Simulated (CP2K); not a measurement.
# CHFGaN (SMILES N#[C][GaH][F]) at PM6

What is the vertical ionisation energy of CHFGaN at PM6? 

The calculation is run with CP2K 2026.2.

3 further runs of the same task are left out: 3 that didn't finish.

### Step 1. The structure to begin with

CHFGaN has 5 atoms, charge 0, and is taken as a singlet. As SMILES, `N#[C][GaH][F]`. Geometry: relaxed at PBE0-D4/def2-TZVP.

Bond lengths: N1–C2 1.152 Å, C2–Ga3 1.931 Å, Ga3–F4 1.741 Å, Ga3–H5 1.539 Å. Angles: N1–C2–Ga3 177.5°, C2–Ga3–F4 112.3°, C2–Ga3–H5 127.5°, F4–Ga3–H5 120.2°.

### Step 2. A single-point energy at PM6

job.inp reads:

```
&GLOBAL
   PROJECT_NAME job
   RUN_TYPE ENERGY
   PRINT_LEVEL MEDIUM
&END GLOBAL

&FORCE_EVAL
   METHOD QUICKSTEP
   &DFT
      CHARGE 0
      MULTIPLICITY 1
      &QS
         METHOD PM6
         EPS_DEFAULT 1.0E-10
         &SE
            &COULOMB
               CUTOFF [angstrom] 50
               RC_RANGE [angstrom] 0
            &END COULOMB
            &EXCHANGE
               CUTOFF [angstrom] 50
               RC_RANGE [angstrom] 0
            &END EXCHANGE
         &END SE
      &END QS
      &POISSON
         PERIODIC NONE
         POISSON_SOLVER ANALYTIC
      &END POISSON
      &SCF
         SCF_GUESS ATOMIC
         EPS_SCF 1.0E-07
         MAX_SCF 100
         ADDED_MOS 4
         &DIAGONALIZATION
            ALGORITHM STANDARD
         &END DIAGONALIZATION
         &MIXING
            METHOD DIRECT_P_MIXING
            ALPHA 0.4
         &END MIXING
      &END SCF
      &PRINT
         &MOMENTS
            PERIODIC F
            REFERENCE COM
            MAX_MOMENT 1
         &END MOMENTS
         &MO ON
            ENERGIES T
            OCCUPATION_NUMBERS T
            NDIGITS 6
            &EACH
               QS_SCF 0
            &END EACH
            ADD_LAST NUMERIC
         &END MO
         &HIRSHFELD OFF
         &END HIRSHFELD
      &END PRINT
   &END DFT
   &SUBSYS
      &CELL
         ABC [angstrom] 14.9 15.6 14.4
         PERIODIC NONE
      &END CELL
      &COORD
         N      1.214000    -1.657200     1.266000
         C      0.641000    -0.864700     0.656300
         Ga    -0.259700     0.519000    -0.345500
         F     -1.724700    -0.053500    -1.092600
         H      0.179200     1.982700    -0.525600
      &END COORD
      &TOPOLOGY
         &CENTER_COORDINATES
         &END CENTER_COORDINATES
      &END TOPOLOGY
   &END SUBSYS
&END FORCE_EVAL
```

Run with:

```sh
OMP_NUM_THREADS=1 cp2k.psmp -i job.inp > job.out 2>&1
```

Log:

```text
CP2K| version string:                                       CP2K version 2026.2
[...]
 GLOBAL| Method name                                                        CP2K
[...]
 GLOBAL| Run type                                                         ENERGY
[...]
                             - Atoms:                                          5
[...]
                             - Spherical basis functions:                     17
[...]
 Number of electrons:                                                         20
[...]
     1 P_Mix/Diag. 0.40E+00    0.0     0.71318922       -27.0542627837 -2.71E+01
[...]
    19 DIIS/Diag.  0.37E-07    0.0     0.00000009       -31.1007641253 -9.24E-14
  *** SCF run converged in    19 steps ***
  Core-core repulsion energy [eV]:                            816.48510669624238
  Core Hamiltonian energy [eV]:                             -1386.92676286916867
  Two-electron integral energy [eV]:                         -551.70634934385646
  Electronic energy [eV]:                                   -1662.77993754109684
  Total energy [eV]:                                         -846.29483084485457
  Atomic reference energy [eV]:                               844.96933551396558
  Heat of formation [kcal/mol]:                               -30.56665090071504
[...]
 SE_DIPOLE| Moment [Debye]         -0.57448576      -3.47192865       0.72181318
 SE_DIPOLE| Derivative [a.u.]       0.00000000       0.00000000       0.00000000
 ENERGY| Total FORCE_EVAL ( QS ) energy [hartree]            -31.100764125266963
[...]
```

Wall time 1.2 s (1 thread of Intel Xeon at 2.70GHz, shared host); peak memory 0.19 GiB.

### Step 3. The doublet cation, same level

job.inp: that of step 2 with these lines changed.

```diff
@@ -1,7 +1 @@
-&GLOBAL
-   PROJECT_NAME job
-   RUN_TYPE ENERGY
-   PRINT_LEVEL MEDIUM
-&END GLOBAL
-
 &FORCE_EVAL
@@ -9,4 +3,5 @@
    &DFT
-      CHARGE 0
-      MULTIPLICITY 1
+      CHARGE 1
+      MULTIPLICITY 2
+      SPIN_POLARIZED T
       &QS
@@ -25,2 +20,3 @@
       &END QS
+      ! cluster boundary conditions
       &POISSON
@@ -29,2 +25,3 @@
       &END POISSON
+      ! self-consistent field
       &SCF
@@ -42,2 +39,3 @@
       &END SCF
+      ! extra output
       &PRINT
@@ -61,5 +59,6 @@
    &END DFT
+   ! structure
    &SUBSYS
       &CELL
-         ABC [angstrom] 14.9 15.6 14.4
+         ABC 14.9 15.6 14.4
          PERIODIC NONE
@@ -79 +78,7 @@
 &END FORCE_EVAL
+
+&GLOBAL
+   PROJECT job
+   RUN_TYPE ENERGY
+   PRINT_LEVEL MEDIUM
+&END GLOBAL
```

Run with:

```sh
OMP_NUM_THREADS=1 cp2k.psmp job.inp > job.out
```

Log:

```text
CP2K| version string:                                       CP2K version 2026.2
[...]
 GLOBAL| Method name                                                        CP2K
[...]
 GLOBAL| Run type                                                         ENERGY
[...]
                             - Atoms:                                          5
[...]
                             - Spherical basis functions:                     17
[...]
 Number of electrons:                                                         10
[...]
     1 P_Mix/Diag. 0.40E+00    0.0     0.37100524       -26.5317393249 -2.65E+01
[...]
    33 DIIS/Diag.  0.84E-07    0.0     0.00000009       -30.6646070435 -9.59E-14
  *** SCF run converged in    33 steps ***
  Core-core repulsion energy [eV]:                            816.48510669624238
  Core Hamiltonian energy [eV]:                             -1338.53704740393687
  Two-electron integral energy [eV]:                         -624.74890472862899
  Electronic energy [eV]:                                   -1650.91149976825136
  Total energy [eV]:                                         -834.42639307200898
  Atomic reference energy [eV]:                               844.96933551396558
  Heat of formation [kcal/mol]:                               243.12604773453000
[...]
 SE_DIPOLE| Moment [Debye]         -4.89805407       1.47399038      -3.55651153
 SE_DIPOLE| Derivative [a.u.]       0.00000000       0.00000000       0.00000000
 ENERGY| Total FORCE_EVAL ( QS ) energy [hartree]            -30.664607043531994
[...]
```

Run time: 1.3 s. Hardware: 1 thread of Intel Xeon at 2.70GHz, shared host; peak memory 0.19 GiB.

### Step 4. Results

At PM6:

| quantity | value |
| --- | --- |
| singlet CHFGaN: total energy | -31.10076 Eh |
| singlet CHFGaN: dipole moment | 3.59 D |
| singlet CHFGaN: HOMO energy | -12.42 eV |
| singlet CHFGaN: LUMO energy | -1.46 eV |
| singlet CHFGaN: HOMO–LUMO gap | 10.96 eV |
| singlet CHFGaN: heat of formation | -30.6 kcal/mol |
| doublet cation: total energy | -30.66461 Eh |
| doublet cation: HOMO energy (highest over α and β) | -18.49 eV |
| doublet cation: LUMO energy (lowest over α and β) | -11.28 eV |
| doublet cation: heat of formation | 243.1 kcal/mol |
| vertical ionisation energy (to the doublet cation) | 11.868 eV |

Removing an electron at fixed nuclei costs 11.87 eV (1145 kJ/mol).
